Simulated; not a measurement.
# NiSn: magnetic states, part 3 of 3

Aim, for NiSn: relax the cell, then find which magnetic order is lowest.

DFT PBE, scalar-relativistic, plane waves, PAW.

## Step 4: Start: large parallel starting moments

Input file input.yaml:

```yaml
crystal:
  lattice:
    - [1.4489317181, 1.4489317181, 3.7385257668]
    - [1.4489317181, 3.7385257668, 1.4489317181]
    - [3.7385257668, 1.4489317181, 1.4489317181]
  atoms:
    - { symbol: Ni, position: [0.0, 0.0, 0.0], spin: 2.5 }
    - { symbol: Sn, position: [0.5, 0.5, 0.5] }
basis:
  ecutwfc: 420
kpoints:
  mp_grid: { grid: [18, 18, 18] }
hamiltonian:
  xc: pbe
scf:
  occupations: { method: gaussian, width: 0.1 }
  lower_state_search: "off"
output:
  forces: true
  stress: true
  eigenvalues: true
  populations: true
magnetization:
  spin_polarized: true
```

Command:

```
dft run input.yaml --threads 1 --pin off --max-ram 2560MiB --backend cpu --events-out ev --progress --plain --runs-dir out
```

The program printed (excerpt; [...] marks lines left out):

```text
Warning: RAYON_NUM_THREADS=1 ignored (pool sized by the plan → 1); use --threads N
[...]
Pseudopotentials: kind: paw
Pseudopotential: Ni, paw, valence charge 18, recommended cutoff 420 eV (normal), Ni.paw
Pseudopotential: Sn, paw, valence charge 14, recommended cutoff 420 eV (normal), Sn.paw
Functional definition: PBE
[...]
Crystal: 2 atoms, lattice volume = 34.790 Å³
Basis set: ecut = 420 eV, 685 PW (Γ), exchange–correlation on 60×60×60 points (8 copies of the dense FFT grid, shifted against one another)
[...]
WARN: the starting moments were not kept: the SCF closed with an absolute magnetisation of 4.5e-6 μB, where they sum to 2.5 μB in size (1 site). That is at most 0.1 of that sum. Measured as dr2_m measures the in/out step, that magnetisation stands 3.9e-11 eV from none, at or under the [...]
Fermi energy:    14.255776 eV
[...]
--- Forces (eV/Å), atoms counted from 1 ---
  atom   1  Ni     0.00000000    -0.00000000     0.00000000
  atom   2  Sn     0.00000000     0.00000000     0.00000000
[...]
--- Stress (GPa, compression-positive) ---
       -0.011652      -0.006649      -0.006649
       -0.006649      -0.011652      -0.006649
       -0.006649      -0.006649      -0.011652
  P = ⅓ Tr σ = -0.0117 GPa (-0.117 kbar)
--- Band table (eV; the first three rows and the last of 1160) ---
[... band rows left out ...]
[...]
--- Löwdin populations: 2 sites ---
  site symbol       q [e]    m [muB]
     0     Ni     17.5910    -0.0000
     1     Sn     14.2278    -0.0000
  spilling = 0.005664 (of n_electrons = 32.000000)
```

Run time: 55 s. Hardware: 1 thread of Intel Xeon 6975P-C (Granite Rapids), shared host; peak memory 0.87 GiB.

Result: -5931.9132 eV/atom at zero smearing, pressure -0.01 GPa and no gap on the mesh. The moments have vanished. The log warns that the starting moments were lost.

## Step 5: Magnetic start: antiferromagnetic, doubled cell, propagation vector (0, 0, 1/2)

Input file input.yaml:

```yaml
crystal:
  lattice:
    - [1.4489317181, 1.4489317181, 3.7385257668]
    - [1.4489317181, 3.7385257668, 1.4489317181]
    - [7.4770515337, 2.8978634363, 2.8978634363]
  atoms:
    - { symbol: Ni, position: [0.0, 1.0, 0.0], spin: 1.0 }
    - { symbol: Sn, position: [0.5, 0.5, 0.25] }
    - { symbol: Ni, position: [0.0, 1.0, 0.5], spin: -1.0 }
    - { symbol: Sn, position: [0.5, 0.5, 0.75] }
basis:
  ecutwfc: 420
kpoints:
  mp_grid: { grid: [18, 18, 9] }
hamiltonian:
  xc: pbe
scf:
  occupations: { method: gaussian, width: 0.1 }
  lower_state_search: "off"
output:
  forces: true
  stress: true
  eigenvalues: true
  populations: true
magnetization:
  spin_polarized: true
```

Command:

```
dft run input.yaml --threads 1 --pin off --max-ram 2560MiB --backend cpu --events-out ev --progress --plain --runs-dir out
```

The program printed (excerpt; [...] marks lines left out):

```text
Warning: RAYON_NUM_THREADS=1 ignored (pool sized by the plan → 1); use --threads N
[...]
Pseudopotentials: kind: paw
Pseudopotential: Ni, paw, valence charge 18, recommended cutoff 420 eV (normal), Ni.paw
Pseudopotential: Sn, paw, valence charge 14, recommended cutoff 420 eV (normal), Sn.paw
Functional definition: PBE
[...]
Crystal: 4 atoms, lattice volume = 69.579 Å³
Basis set: ecut = 420 eV, 1359 PW (Γ), FFT grids on a1−a2, a2, −a1−a2+a3, exchange–correlation on 48×60×80 points (8 copies of the dense FFT grid, shifted against one another)
[...]
WARN: the starting moments were not kept: the SCF closed with an absolute magnetisation of 6.1e-6 μB, where they sum to 2 μB in size (2 sites). That is at most 0.1 of that sum. Measured as dr2_m measures the in/out step, that magnetisation stands 3.0e-12 eV from none, at or under the [...]
  atom   3  Ni     0.00000000    -0.00000000    -0.00000000
  atom   4  Sn     0.00000000    -0.00000000    -0.00000000
[...]
--- Stress (GPa, compression-positive) ---
       -0.011726      -0.006613      -0.006613
       -0.006613      -0.011726      -0.006613
       -0.006613      -0.006613      -0.011726
  P = ⅓ Tr σ = -0.0117 GPa (-0.117 kbar)
--- Band table (eV; the first three rows and the last of 1550) ---
[...]
--- Löwdin populations: 4 sites ---
  site symbol       q [e]    m [muB]
     0     Ni     17.5910    -0.0000
     1     Sn     14.2278     0.0000
     2     Ni     17.5910     0.0000
     3     Sn     14.2278     0.0000
  spilling = 0.005664 (of n_electrons = 64.000000)
```

It took 2.2 min on 1 thread of Intel Xeon 6975P-C (Granite Rapids), shared host; peak memory 2 GiB.

Read-out: -5931.9132 eV/atom at zero smearing, pressure -0.01 GPa and no gap on the mesh. The moments have vanished. The log warns that the starting moments were lost.

## Step 6: The magnetic starts in order of energy

All runs keep the base geometry. A propagation vector, in units of the reciprocal vectors, doubles the cell. Energies are extrapolated to zero smearing. The moments by site are integrated in spheres around the atoms, sized by the neighbour distance.

```tsv
start	ends	energy above the lowest (meV/atom)	site moments (μB)	gap on the mesh (eV)	pressure (GPa)	CPU time
no spin	non-magnetic (imposed)	0.00	none	metal	0.0	3.4 min
large parallel starting moments	non-magnetic	0.00	none over 0.05	metal	0.0	55 s
antiferromagnetic, doubled cell, propagation vector (0, 0, 1/2)	non-magnetic	0.00	none over 0.05	metal	0.0	2.2 min
```

## Step 7: Outcome

The summary covers parts 1 to 3. Changes of volume or cell count from the first structure of part 1.

| quantity | value |
| --- | --- |
| relaxed cell (conventional) | a = 3.238 Å, b = 3.238 Å, c = 11.495 Å, α = 90.00°, β = 90.00°, γ = 120.00° |
| space group (0.01 Å) | R-3m (No. 166) |
| volume | 17.39 Å³/atom |
| formation energy (elements from runs with the same settings, not shown) | +0.05 eV/atom |
| magnetic state | non-magnetic from all starts in the table |

In words: Relaxation raised the volume by 5.6 %. No start in the table keeps a moment.
